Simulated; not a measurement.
# AgP: from a guess to a relaxed structure, part 3 of 3

The task: take a trial cell of AgP to zero force and stress.

DFT PBE, scalar-relativistic, plane waves, PAW.

## 4. Another rough relaxation

The end of the coarse run is the new start.

Input file input.yaml:

```yaml
crystal:
  lattice:
    - [3.494645937, 0.0, 0.0]
    - [0.0, 3.494645937, 0.0]
    - [0.0, 0.0, 23.8]
  atoms:
    - { symbol: Ag, position: [0.0, 0.0, 0.2941176471] }
    - { symbol: P, position: [0.5, 0.5, 0.2941176471] }
  periodic: [true, true, false]
basis:
  ecutwfc: 420
kpoints:
  mp_grid: { grid: [6, 6, 1] }
hamiltonian:
  xc: pbe
scf:
  occupations: { method: gaussian, width: 0.1 }
  lower_state_search: "off"
output:
  forces: true
  stress: true
  eigenvalues: true
relax:
  adjacent_minimum: "off"
  f_tol: 0.04
  max_steps: 70
  cell: { stress_2d_tol: 0.16 }
```

Launch:

```bash
$ dft run input.yaml --threads 1 --pin off --max-ram 2048MiB --backend cpu --events-out ev --progress --plain --runs-dir out
```

The log of the run (excerpt; [...] marks lines left out):

```text
Warning: RAYON_NUM_THREADS=1 ignored (pool sized by the plan → 1); use --threads N
[...]
Pseudopotentials: kind: paw
Pseudopotential: Ag, paw, valence charge 19, recommended cutoff 420 eV (normal), Ag.paw
Pseudopotential: P, paw, valence charge 5, recommended cutoff 420 eV (normal), P.paw
Functional definition: PBE
[...]
Crystal: 2 atoms, lattice volume = 290.659 Å³
[...]
  F+E_penalty+E_count = -8344.61482176 eV   max|allowed force component| = 1.479e-31 eV/Å   (the final SCF, on the basis selected at the relaxed cell)
  cell:  # Å, volume = 294.9875 Å³
    - [3.5205726922396976, -3.8101946376522394e-35, 0.0]
    - [-3.8101946376522394e-35, 3.5205726922396976, -4.0120236794120706e-114]
    - [0.0, -2.732355874998254e-113, 23.8]
  atoms:
    - { symbol: Ag, position: [-8.611073918994142e-37, -1.0333288959422979e-35, 0.29411764710000005] }
    - { symbol: P, position: [0.5, 0.5, 0.29411764710000005] }
```

Run time: 9.6 s. Hardware: 1 thread of Intel Xeon 6975P-C (Granite Rapids), shared host; peak memory 0.51 GiB.

The steps of the relaxation:

```tsv
step	energy from step 1 (eV/cell)	largest force component (eV/Å)	area (Å²)
1	0.0000	0.0000	12.213
2	-0.0039	0.0000	12.333
3	-0.0044	0.0000	12.394
4	-0.0046	0.0000	12.394
```

Step 1 is the start. The plane-wave basis is chosen anew at step 4, where the geometry repeats and the energy can jump.

```tsv
	before	after
a (Å)	3.495	3.521
b (Å)	3.495	3.521
γ (°)	90.0	90.0
area (Å²/atom)	6.11	6.20
thickness between outermost nuclei (Å)	0.00	0.00
shortest distance (Å)	2.471	2.489
layer group	p4/mmm (No. 61)	p4/mmm (No. 61)
```

## 5. Relaxation on the finer mesh

The end of the coarse run is the new start.

Input file input.yaml:

```yaml
crystal:
  lattice:
    - [3.5205726922, 0.0, 0.0]
    - [0.0, 3.5205726922, 0.0]
    - [0.0, 0.0, 23.8]
  atoms:
    - { symbol: Ag, position: [0.0, 0.0, 0.2941176471] }
    - { symbol: P, position: [0.5, 0.5, 0.2941176471] }
  periodic: [true, true, false]
basis:
  ecutwfc: 420
kpoints:
  mp_grid: { grid: [16, 16, 1] }
hamiltonian:
  xc: pbe
scf:
  occupations: { method: gaussian, width: 0.1 }
output:
  forces: true
  stress: true
  eigenvalues: true
  write_density: true
  write_potential: true
  elf: true
  volumetric_format: npy
relax:
  adjacent_minimum: "off"
  f_tol: 0.01
  max_steps: 80
  cell: { stress_2d_tol: 0.02 }
```

Launch:

```bash
$ dft run input.yaml --threads 1 --pin off --max-ram 2048MiB --backend cpu --events-out ev --progress --plain --runs-dir out
```

The log of the run (excerpt; [...] marks lines left out):

```text
Warning: RAYON_NUM_THREADS=1 ignored (pool sized by the plan → 1); use --threads N
[...]
[... 4 set-up lines as earlier in the session ...]
[...]
Crystal: 2 atoms, lattice volume = 294.987 Å³
[...]
--- Relaxed structure (3 steps of the walk, 3 accepted, 1 SCFs on fresh bases) ---
  F+E_penalty+E_count = -8344.55016446 eV   max|allowed force component| = 9.466e-30 eV/Å   (the final SCF, on the basis selected at the relaxed cell)
  cell:  # Å, volume = 295.9491 Å³
    - [3.526306287081133, 5.092792045498916e-35, 0.0]
    - [5.092792045498916e-35, 3.526306287081133, 0.0]
    - [0.0, 0.0, 23.8]
  atoms:
    - { symbol: Ag, position: [9.573378246518384e-35, 1.367625463787008e-35, 0.2941176471] }
    - { symbol: P, position: [0.5000000000000001, 0.5000000000000001, 0.2941176471] }
```

Wall time 33 s (1 thread of Intel Xeon 6975P-C (Granite Rapids), shared host); peak memory 0.63 GiB.

Step by step:

```tsv
step	energy from step 1 (eV/cell)	largest force component (eV/Å)	area (Å²)
1	0.0000	0.0000	12.394
2	-0.0002	0.0000	12.420
3	-0.0002	0.0000	12.435
4	-0.0002	0.0000	12.435
```

Step 1 is the start. The plane-wave basis is chosen anew at step 4, where the geometry repeats and the energy can jump.

```tsv
	before	after
a (Å)	3.521	3.526
b (Å)	3.521	3.526
γ (°)	90.0	90.0
area (Å²/atom)	6.20	6.22
thickness between outermost nuclei (Å)	0.00	0.00
shortest distance (Å)	2.489	2.493
layer group	p4/mmm (No. 61)	p4/mmm (No. 61)
```

Density in a lattice plane of the grid's cell (edges 3.53 and 3.53 Å, at 0.294 of the third edge), which holds Ag and P.

Ten even steps from ' ' (0.03 e/Å³) to '@' (21.09 e/Å³):
```
%%##**==::..                          ..::==**##
**++==--..                              ..--==++
----::..                                  ..::--
......                                      ....
                                                
                                                
                                                
                                                
                                                
                                                
                                                
                                                
                                                
                                                
                                                
......                                      ....
----::..                                  ..::--
**++==--..                              ..--==++
%%##**==::..                          ..::==**##
@@@@##++::..                          ..::++##@@
```
Columns run along the first of these edges and rows up along the second, over one cell in 24 and 20 even steps from the bottom left corner. Atoms in the plane (fractional): Ag at (0.00, 0.00), P at (0.50, 0.50).

ELF in the same plane.

Values, 12 rows by 12 columns:
```
0.76 0.66 0.50 0.29 0.18 0.24 0.27 0.24 0.18 0.29 0.50 0.66
0.58 0.50 0.33 0.23 0.32 0.51 0.59 0.51 0.32 0.23 0.33 0.50
0.35 0.29 0.23 0.38 0.66 0.76 0.77 0.76 0.66 0.38 0.23 0.29
0.16 0.18 0.32 0.66 0.83 0.74 0.59 0.74 0.83 0.66 0.32 0.18
0.15 0.24 0.51 0.76 0.74 0.26 0.06 0.26 0.74 0.76 0.51 0.24
0.15 0.27 0.59 0.77 0.59 0.06 0.01 0.06 0.59 0.77 0.59 0.27
0.15 0.24 0.51 0.76 0.74 0.26 0.06 0.26 0.74 0.76 0.51 0.24
0.16 0.18 0.32 0.66 0.83 0.74 0.59 0.74 0.83 0.66 0.32 0.18
0.35 0.29 0.23 0.38 0.66 0.76 0.77 0.76 0.66 0.38 0.23 0.29
0.58 0.50 0.33 0.23 0.32 0.51 0.59 0.51 0.32 0.23 0.33 0.50
0.76 0.66 0.50 0.29 0.18 0.24 0.27 0.24 0.18 0.29 0.50 0.66
0.87 0.76 0.58 0.35 0.16 0.15 0.15 0.15 0.16 0.35 0.58 0.76
```
Columns run along the first of these edges and rows up along the second, over one cell in 12 and 12 even steps from the bottom left corner. Atoms in the plane (fractional): Ag at (0.00, 0.00), P at (0.50, 0.50).

Both are smooth fields of the valence electrons: close to the nuclei they are not physical.

Maxima of ELF outside the ion cores: 0.84 in the shell around P, 0.8 Å from P.

## 6. What came out

The summary covers parts 1 to 3. Changes of volume or cell count from the first structure of part 1.

```
                              quantity                                value
symmetry at the end (tolerance 0.05 Å)          layer group p4/mmm (No. 61)
                          relaxed cell  a = 3.526 Å, b = 3.526 Å, γ = 90.0°
                                  area                         6.22 Å²/atom
    thickness between outermost nuclei                               0.00 Å
     energy over the elements, black P                        +0.84 eV/atom
                       gap on the mesh                         none (metal)
```

The layer group p4/mmm (No. 61) is kept, and the area per atom shrinks by 34.0 % from the first guess. With a positive formation energy it can't be a ground state. No finished test with a distortion of lower symmetry is shown, so the end may be a saddle point.
